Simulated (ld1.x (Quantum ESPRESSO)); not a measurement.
# Zirconium: generating and testing a TM potential

Aim: build the potential from the settings below, then test how well it stands in for the atom: other configurations, scattering, ghost states and the plane-wave cutoff that it needs.

Method: ld1.x (Quantum ESPRESSO) 7.5, PBE, scalar-relativistic.

## (1) Settings

The settings as typed:

```json
{
  "element": "zirconium (Zr, Z = 40)",
  "type": "norm-conserving Troullier–Martins (Kleinman–Bylander form)",
  "frozen core": "[Kr]",
  "valence charge": "4",
  "reference configuration": "4d2 5s2 5p0",
  "partial waves": "5s (bound): rc 2.65 bohr; 5p (bound, empty): rc 4.20 bohr; 4d (bound): rc 1.95 bohr",
  "local potential": "the d channel",
  "core correction": "a·sin(br)/r model core inside 1.10 bohr"
}
```

The nodes and maxima of the atom's own shells, from an earlier all-electron run, set the scale for the radii.

All-electron outer shells of the reference configuration (PBE, scalar-relativistic, ld1.x):

```csv
shell,level (eV),outermost node (bohr),outermost maximum (bohr)
4s,-54.50,0.55,1.08
4p,-32.46,0.56,1.17
5s,-4.44,1.47,3.15
4d,-3.60,0.58,1.59
5p,-1.47,1.70,4.15
```

## (2) Generating the potential

Zr.in

```
 &input
   title='Zr', zed=40., rel=1, dft='PBE', iswitch=3,
   config='[Kr] 4d2 5s2 5p0',
   nld=3, rlderiv=4.55, eminld=-2.0, emaxld=5.0, deld=0.02
 /
 &inputp
   pseudotype=2, tm=.true., lloc=2,
   nlcc=.true., rcore=1.10,
   file_pseudopw='Zr.UPF', file_wfcaegen='ae.wfc', file_wfcncgen='nc.wfc', file_beta='beta', file_chi='chi'
 /
3
5S  1  0   2.00   0.00  2.65  2.65  0.0
5P  2  1   0.00   0.00  4.20  4.20  0.0
4D  3  2   2.00   0.00  1.95  1.95  0.0
 &test
   configts(1)='4d2 5s2 5p0'
 /
```

Command:

```sh
$ ld1.x < Zr.in > Zr.out
```

The output, Zr.out (without the banner and most projector matrices):

```text
     Program LD1 v.7.5
     --------------------------- All-electron run ----------------------------

     Zr
     scalar relativistic calculation

     atomic number is 40.00
     dft =PBE   lsd =0 sic =0 latt =0  beta=0.20 tr2=1.0E-14
     Exchange-correlation= PBE
                           (   1   4   3   4   0   0   0)
     mesh =1225 r(mesh) = 100.59681 a.u. xmin = -7.00 dx = 0.01250
     1 Ry =  13.60569312 eV, c = 137.03599908

     n l     nl                  e(Ry)          e(Ha)          e(eV)
     1 0     1S 1( 2.00)     -1310.1237      -655.0619    -17825.1411
     2 0     2S 1( 2.00)      -181.5303       -90.7651     -2469.8452
     2 1     2P 1( 6.00)      -161.8775       -80.9388     -2202.4559
     3 0     3S 1( 2.00)       -29.7501       -14.8750      -404.7707
     3 1     3P 1( 6.00)       -23.3474       -11.6737      -317.6579
     4 0     4S 1( 2.00)        -4.0060        -2.0030       -54.5045
     4 1     4P 1( 6.00)        -2.3859        -1.1929       -32.4614
     3 2     3D 1(10.00)       -12.8408        -6.4204      -174.7080
     4 2     4D 1( 2.00)        -0.2645        -0.1323        -3.5989
     5 0     5S 1( 2.00)        -0.3263        -0.1631        -4.4392
     5 1     5P 1( 0.00)        -0.1080        -0.0540        -1.4693

     final scf error:  3.8E-15 reached in  25 iterations

     Etot =   -7197.066779 Ry,   -3598.533389 Ha,  -97921.081979 eV

     Ekin =    7400.180090 Ry,    3700.090045 Ha,  100684.579354 eV
     Encl =  -17329.433663 Ry,   -8664.716831 Ha, -235778.956413 eV
     Eh   =    2959.970718 Ry,    1479.985359 Ha,   40272.453242 eV
     Exc  =    -227.783923 Ry,    -113.891962 Ha,   -3099.158161 eV

     normalization and overlap integrals

     s(1S/1S) =  1.000000  <r> =   0.0371  <r2> =    0.0019  r(max) =   0.0241
     s(2S/2S) =  1.000000  <r> =   0.1626  <r2> =    0.0312  r(max) =   0.1368
     s(2P/2P) =  1.000000  <r> =   0.1417  <r2> =    0.0245  r(max) =   0.1093
     s(3S/3S) =  1.000000  <r> =   0.4585  <r2> =    0.2410  r(max) =   0.4060
     s(3P/3P) =  1.000000  <r> =   0.4621  <r2> =    0.2489  r(max) =   0.4010
     s(4S/4S) =  1.000000  <r> =   1.2129  <r2> =    1.6687  r(max) =   1.0764
     s(4P/4P) =  1.000000  <r> =   1.3687  <r2> =    2.1516  r(max) =   1.1748
     s(3D/3D) =  1.000000  <r> =   0.4525  <r2> =    0.2477  r(max) =   0.3495
     s(4D/4D) =  1.000000  <r> =   2.2977  <r2> =    6.6283  r(max) =   1.5859
     s(5S/5S) =  1.000000  <r> =   3.7281  <r2> =   15.8828  r(max) =   3.1538
     s(5P/5P) =  1.000000  <r> =   5.1644  <r2> =   31.0604  r(max) =   4.1521

     ------------------------ End of All-electron run ------------------------

     --------------------- Generating NC pseudopotential ---------------------

      Generating local pot.: lloc=2, matching radius rcloc =   1.9500

      Computing core charge for nlcc:

       r > 1.10 : true rho core
       r < 1.10 : rho core = a sin(br)/r    a=   9.28  b=   1.95

      Integrated core pseudo-charge :  10.36

      Wfc   5S  rcut= 2.681  Using Troullier-Martins method

      Wfc   5P  rcut= 4.204  Using Troullier-Martins method

     ------------------- End of pseudopotential generation -------------------

     [... the all-electron block is printed once more ...]


     Computing logarithmic derivative in   4.56031
     Computing logarithmic derivative in   4.56031
     Computing the partial wave expansion
     R is outside the sphere for l=    0 j= 0.00
     R is outside the sphere for l=    1 j= 0.00
       no projector for channel:   2

     ---------------------- Testing the pseudopotential ----------------------

     Zr
     scalar relativistic calculation

     atomic number is 40.00   valence charge is  4.00
     dft =PBE   lsd =0 sic =0 latt =0  beta=0.20 tr2=1.0E-14
     mesh =1225 r(mesh) = 100.59681 xmin = -7.00 dx = 0.01250

     n l     nl             e AE (Ry)        e PS (Ry)    De AE-PS (Ry)
     3 2     4D   1( 2.00)       -0.26451       -0.26451       -0.00000
     1 0     5S   1( 2.00)       -0.32628       -0.32628        0.00000
     2 1     5P   1( 0.00)       -0.10799       -0.10799        0.00000

     eps = 8.1E-16  iter =  9

     Etot =   -7197.066779 Ry,   -3598.533389 Ha,  -97921.081979 eV
     Etotps =   -18.921157 Ry,      -9.460579 Ha,    -257.435458 eV

     Ekin =       5.762592 Ry,       2.881296 Ha,      78.404055 eV
     Encl =     -14.381325 Ry,      -7.190662 Ha,    -195.667891 eV
     Ehrt =       4.819998 Ry,       2.409999 Ha,      65.579415 eV
     Ecxc =     -15.785270 Ry,      -7.892635 Ha,    -214.769544 eV
     (Ecc =     -13.183622 Ry,      -6.591811 Ha,    -179.372309 eV)
     Epseu=       0.662848 Ry,       0.331424 Ha,       9.018507 eV

     ---------------------- End of pseudopotential test ----------------------
```

Wall time 3.4 s (1 thread, shared host). This counts the later configuration tests of the new file too.

All-electron and pseudo partial waves u(r) = r·R(r), from the program's wave files:

```
r (bohr)    4d AE   4d PS    5p AE   5p PS
   0.210  -0.2654  0.0111   0.0478  0.0021
   0.420  -0.2163  0.0788   0.0896  0.0085
   0.630   0.0704  0.2179  -0.0574  0.0193
   0.840   0.3397  0.3914  -0.1681  0.0344
   1.050   0.5270  0.5428  -0.1970  0.0541
   1.260   0.6329  0.6384  -0.1626  0.0785
   1.470   0.6773  0.6789  -0.0925  0.1076
   1.680   0.6810  0.6811  -0.0080  0.1412
   1.890   0.6602  0.6602   0.0779  0.1789
   2.100   0.6262  0.6262   0.1581  0.2200
   2.310   0.5858  0.5858   0.2295  0.2631
   2.520   0.5433  0.5433   0.2912  0.3064
   2.730   0.5012  0.5012   0.3429  0.3480
   2.940   0.4605  0.4605   0.3852  0.3857
   3.150   0.4217  0.4217   0.4187  0.4179
   3.360   0.3852  0.3852   0.4440  0.4433
   3.570   0.3509  0.3509   0.4620  0.4617
   3.780   0.3190  0.3190   0.4734  0.4733
   3.990   0.2893  0.2893   0.4791  0.4791
   4.200   0.2619  0.2619   0.4799  0.4799
   4.410   0.2367  0.2367   0.4767  0.4767
   4.620   0.2136  0.2136   0.4700  0.4700
   4.830   0.1925  0.1925   0.4607  0.4607
   5.040   0.1733  0.1733   0.4493  0.4493
   5.250   0.1560  0.1560   0.4364  0.4364
   5.460   0.1403  0.1403   0.4223  0.4223
```

## (3) Testing the new file in other configurations

Zr.test.in

```
 &input
   title='Zr', zed=40., rel=1, dft='PBE', iswitch=2,
   config='[Kr] 4d2 5s2 5p0'
 /
 &test
   file_pseudo='Zr.UPF', nconf=8,
   configts(1)='4d2 5s2 5p0',
   configts(2)='4d2 5s1 5p0',
   configts(3)='4d2 5s0 5p0',
   configts(4)='4d1 5s0 5p0',
   configts(5)='4d3 5s0 5p0',
   configts(6)='4d2 5s0 5p1',
   configts(7)='4d2 5s1.5 5p0',
   configts(8)='4d1 5s2 5p0'
 /
```

Command:

```sh
$ ld1.x < Zr.test.in > Zr.test.out
```

Zr.test.out, the pseudopotential blocks, each with the warnings that came before it:

```text
     ---------------------- Testing the pseudopotential ----------------------

     Zr
     scalar relativistic calculation

     atomic number is 40.00   valence charge is  4.00
     dft =PBE   lsd =0 sic =0 latt =0  beta=0.20 tr2=1.0E-14
     mesh =1225 r(mesh) = 100.59681 xmin = -7.00 dx = 0.01250

     n l     nl             e AE (Ry)        e PS (Ry)    De AE-PS (Ry)
     3 2     4D   1( 2.00)       -0.26451       -0.26451       -0.00000
     1 0     5S   1( 2.00)       -0.32628       -0.32628        0.00000
     2 1     5P   1( 0.00)       -0.10799       -0.10799        0.00000

     eps = 8.5E-16  iter =  9

     Etot =   -7197.066779 Ry,   -3598.533389 Ha,  -97921.081979 eV
     Etotps =   -18.921157 Ry,      -9.460579 Ha,    -257.435458 eV

     Ekin =       5.762592 Ry,       2.881296 Ha,      78.404055 eV
     Encl =     -14.381325 Ry,      -7.190662 Ha,    -195.667891 eV
     Ehrt =       4.819998 Ry,       2.409999 Ha,      65.579415 eV
     Ecxc =     -15.785270 Ry,      -7.892635 Ha,    -214.769544 eV
     (Ecc =     -13.183622 Ry,      -6.591811 Ha,    -179.372309 eV)
     Epseu=       0.662848 Ry,       0.331424 Ha,       9.018507 eV

     ---------------------- End of pseudopotential test ----------------------

     Warning: n=2, l=1 expected 0 nodes, found 1
     ---------------------- Testing the pseudopotential ----------------------

     Zr
     [...]
     n l     nl             e AE (Ry)        e PS (Ry)    De AE-PS (Ry)
     3 2     4D   1( 2.00)       -0.73368       -0.73169       -0.00199
     1 0     5S   1( 1.00)       -0.73090       -0.73181        0.00091
     2 1     5P   1( 0.00)       -0.46021       -0.47516        0.01495  !

     eps = 9.9E-16  iter =  9

     Etot =   -7196.542213 Ry,   -3598.271106 Ha,  -97913.944892 eV
     Etotps =   -18.396160 Ry,      -9.198080 Ha,    -250.292503 eV
     dEtot_ae =       0.524566 Ry
     dEtot_ps =       0.524998 Ry,   Delta E=      -0.000431 Ry

     [...]
     ---------------------- End of pseudopotential test ----------------------

     ---------------------- Testing the pseudopotential ----------------------

     Zr
     [...]
     n l     nl             e AE (Ry)        e PS (Ry)    De AE-PS (Ry)
     3 2     4D   1( 2.00)       -1.27152       -1.27063       -0.00089
     1 0     5S   1( 0.00)       -1.17881       -1.18313        0.00432
     2 1     5P   1( 0.00)       -0.85757       -1.04733        0.18976  !

     eps = 2.5E-17  iter =  7

     Etot =   -7195.591120 Ry,   -3597.795560 Ha,  -97901.004619 eV
     Etotps =   -17.442658 Ry,      -8.721329 Ha,    -237.319446 eV
     dEtot_ae =       1.475659 Ry
     dEtot_ps =       1.478500 Ry,   Delta E=      -0.002841 Ry

     [...]
     ---------------------- End of pseudopotential test ----------------------

     Warning: n=1, l=0 expected 0 nodes, found 1
     ---------------------- Testing the pseudopotential ----------------------

     Zr
     [...]
     n l     nl             e AE (Ry)        e PS (Ry)    De AE-PS (Ry)
     3 2     4D   1( 1.00)       -2.07285       -2.10851        0.03565  !
     1 0     5S   1( 0.00)       -1.78561       -1.78561        0.00000
     2 1     5P   1( 0.00)       -1.39421       -1.39421        0.00000

     eps = 4.0E-15  iter =  5

     Etot =   -7193.928092 Ry,   -3596.964046 Ha,  -97878.377969 eV
     Etotps =   -15.764745 Ry,      -7.882373 Ha,    -214.490289 eV
     dEtot_ae =       3.138687 Ry
     dEtot_ps =       3.156412 Ry,   Delta E=      -0.017725 Ry

     [...]
     ---------------------- End of pseudopotential test ----------------------

     ---------------------- Testing the pseudopotential ----------------------

     Zr
     [...]
     n l     nl             e AE (Ry)        e PS (Ry)    De AE-PS (Ry)
     3 2     4D   1( 3.00)       -0.59945       -0.59082       -0.00864  !
     1 0     5S   1( 0.00)       -0.65674       -0.66206        0.00532  !
     2 1     5P   1( 0.00)       -0.40744       -0.41371        0.00626  !

     eps = 2.7E-16  iter =  9

     Etot =   -7196.514013 Ry,   -3598.257007 Ha,  -97913.561222 eV
     Etotps =   -18.358557 Ry,      -9.179278 Ha,    -249.780887 eV
     dEtot_ae =       0.552765 Ry
     dEtot_ps =       0.562601 Ry,   Delta E=      -0.009835 Ry

     [...]
     ---------------------- End of pseudopotential test ----------------------

     BEWARE! Errors in PS-KS equations
     Warning: n=3, l=2 expected 0 nodes, found 1
     ---------------------- Testing the pseudopotential ----------------------

     Zr
     [...]
     n l     nl             e AE (Ry)        e PS (Ry)    De AE-PS (Ry)
     3 2     4D   1( 2.00)       -0.80483       -1.27063        0.46580  !
     1 0     5S   1( 0.00)       -0.77878       -1.01242        0.23363  !
     2 1     5P   1( 1.00)       -0.50340       -0.58131        0.07791  !

     eps = 2.4E-15  iter = 32

     Etot =   -7196.269130 Ry,   -3598.134565 Ha,  -97910.229412 eV
     Etotps =   -18.023966 Ry,      -9.011983 Ha,    -245.228549 eV
     dEtot_ae =       0.797649 Ry
     dEtot_ps =       0.897191 Ry,   Delta E=      -0.099542 Ry

     [...]
     ---------------------- End of pseudopotential test ----------------------

     ---------------------- Testing the pseudopotential ----------------------

     Zr
     [...]
     n l     nl             e AE (Ry)        e PS (Ry)    De AE-PS (Ry)
     3 2     4D   1( 2.00)       -0.48960       -0.48848       -0.00111
     1 0     5S   1( 1.50)       -0.52268       -0.52299        0.00031
     2 1     5P   1( 0.00)       -0.27730       -0.27755        0.00025

     eps = 5.3E-15  iter = 11

     Etot =   -7196.855127 Ry,   -3598.427563 Ha,  -97918.202302 eV
     Etotps =   -18.709401 Ry,      -9.354701 Ha,    -254.554372 eV
     dEtot_ae =       0.211652 Ry
     dEtot_ps =       0.211756 Ry,   Delta E=      -0.000104 Ry

     [...]
     ---------------------- End of pseudopotential test ----------------------

     ---------------------- Testing the pseudopotential ----------------------

     Zr
     [...]
     n l     nl             e AE (Ry)        e PS (Ry)    De AE-PS (Ry)
     3 2     4D   1( 1.00)       -0.88850       -0.90711        0.01861  !
     1 0     5S   1( 2.00)       -0.81192       -0.81129       -0.00063
     2 1     5P   1( 0.00)       -0.51719       -0.51719        0.00000

     eps = 1.6E-15  iter =  8

     Etot =   -7196.503510 Ry,   -3598.251755 Ha,  -97913.418318 eV
     Etotps =   -18.350463 Ry,      -9.175231 Ha,    -249.670766 eV
     dEtot_ae =       0.563269 Ry
     dEtot_ps =       0.570694 Ry,   Delta E=      -0.007426 Ry

     [...]
     ---------------------- End of pseudopotential test ----------------------
```

1 test gave no usable energy difference (4d2 5s0 5p1).

The tests as a table, with energies relative to 4d2 5s2 5p0. A star marks tests that logged a warning.

```tsv
valence configuration	charge	ΔE all-electron (eV)	error AE − PS (meV)
4d2 5s1 5p0 *	+1	7.137	-5.9
4d2 5s0 5p0	+2	20.077	-39
4d1 5s0 5p0 *	+3	42.704	-241
4d3 5s0 5p0	+1	7.521	-134
4d2 5s1.5 5p0	+0.5	2.880	-1.4
4d1 5s2 5p0	+1	7.664	-101
```

## (4) Logarithmic derivatives

Taken from the files of the generation run. The phase is arctan(r·u′/u) with u = r·R, unwrapped, with energies in Ry. A pole is an energy at which the radial function vanishes at the test radius. The pseudo phase is shifted by a multiple of π to meet the all-electron one at the reference energy. Levels narrower than the energy grid can be missing from the poles. The last column is the largest difference on the grid between −1 and +1 Ry.

| channel | radius (bohr) | reference (Ry) | poles AE | poles PS | window around the reference with phases within 0.05 rad (Ry) | largest difference near zero (rad) |
| --- | --- | --- | --- | --- | --- | --- |
| s | 4.56 | -0.33 | 0.00, 2.54 | -0.00, 2.04, 4.29 | below 0.7 | 0.171 |
| p | 4.56 | -0.11 | 0.49, 3.17 | -1.13, 0.49, 2.85 | -1.1 to 1.3 | 0.006 |
| d | 4.56 | -0.26 | -0.20, 1.51, 4.40 | -0.20, 1.51, 4.40 | the whole range | 0.001 |

Phases (rad) along the scan:

| E (Ry) | s AE | s PS | d AE | d PS |
| --- | --- | --- | --- | --- |
| -2.00 | 1.397 | 1.397 | 1.414 | 1.414 |
| -1.52 | 1.361 | 1.361 | 1.390 | 1.390 |
| -1.04 | 1.282 | 1.282 | 1.348 | 1.348 |
| -0.56 | 0.825 | 0.823 | 1.231 | 1.231 |
| -0.08 | -1.512 | -1.513 | -1.773 | -1.773 |
| 0.40 | -1.747 | -1.757 | -2.427 | -2.426 |
| 0.88 | -2.146 | -2.317 | -4.410 | -4.410 |
| 1.36 | -4.225 | -4.421 | -4.674 | -4.674 |
| 1.84 | -4.584 | -4.663 | -4.787 | -4.787 |
| 2.32 | -4.683 | -4.777 | -4.940 | -4.939 |
| 2.80 | -4.744 | -5.041 | -6.198 | -6.185 |
| 3.28 | -4.806 | -7.565 | -7.635 | -7.634 |
| 3.76 | -4.921 | -7.783 | -7.778 | -7.777 |
| 4.24 | -5.650 | -7.849 | -7.838 | -7.838 |
| 4.72 | -7.556 | -7.897 | -7.883 | -7.883 |

## (5) Cutoff and ghost test in a Bessel basis

A separate test, outside the generator: the pseudo-atom's Hamiltonian at the reference potential is diagonalised in spherical Bessel functions j_l(qr) that vanish at 20 bohr, with q² up to the cutoff.

All-electron valence levels (Ry): 5s -0.3263, 5p -0.1080, 4d -0.2645. The lowest levels of each channel (Ry) by cutoff; the last column sums, over occupied levels, occupation times the distance from the level at 400 Ry. A positive value at high cutoff is not a bound level.

```csv
cutoff (Ry),s #1,s #2,p #1,p #2,d #1,f #1,Σ f·Δε (mRy)
8,-3.0214,-0.3242,-0.1080,0.0436,-0.0807,0.1010,371.7
10,-3.5564,-0.3255,-0.2601,-0.1080,-0.1226,0.1010,285.3
15,-4.0575,-0.3260,-0.8784,-0.1080,-0.1976,0.1010,134.4
18,-4.1667,-0.3261,-0.9954,-0.1080,-0.2337,0.1010,62.0
25,-4.2031,-0.3262,-1.1159,-0.1080,-0.2565,0.1010,16.1
30,-4.2088,-0.3262,-1.1316,-0.1080,-0.2623,0.1010,4.4
35,-4.2099,-0.3263,-1.1351,-0.1080,-0.2641,0.1010,0.9
40,-4.2100,-0.3263,-1.1354,-0.1080,-0.2645,0.1010,0.1
45,-4.2101,-0.3263,-1.1355,-0.1080,-0.2645,0.1010,0.1
400,-4.2110,-0.3263,-1.1358,-0.1080,-0.2645,0.1010,0.0
```

The sum stays within 10 mRy from 30 Ry and within 1 mRy from 35 Ry. The sum leaves out empty levels, which can need more. Ghost test: ghost states, bound below the all-electron valence or empty levels of the same l: s at -57.3 eV, p at -15.5 eV.

## (6) Outcome

| quantity | value |
| --- | --- |
| cutoffs for 10 and 1 mRy, occupied levels | 30 Ry and 35 Ry |
| bound ghosts | s at -57.29 eV, p at -15.45 eV |
| largest test error (AE − PS) | -241 meV, for 4d1 5s0 5p0 (one of 3 tests with a warning) (1 test unsolved) |
| largest phase difference near zero energy, channels read | 0.171 rad |

A bound ghost (s, p) makes it unfit for use: electrons can fall into a state that the atom doesn't have. Close by lies the frozen 4s level (-54.5 eV). The worst unpolarised test, 4d1 5s0 5p0, is off by 241 meV on 42.7 eV; by total energies transferability rates as poor. Of the tests 1 gave no usable energy difference, which is a warning in itself. By its cutoff, 30 Ry for the looser tolerance, it is soft on the atom at that tolerance. The slowest occupied level is 4d: taken alone it needs 35 Ry to come within 1 mRy, against 10 Ry for 5s. Near zero energy the largest phase difference among the channels read is 0.17 rad, in the s channel. The pseudo curves have a pole with no partner nearby in the atom's: p at -1.13 Ry.
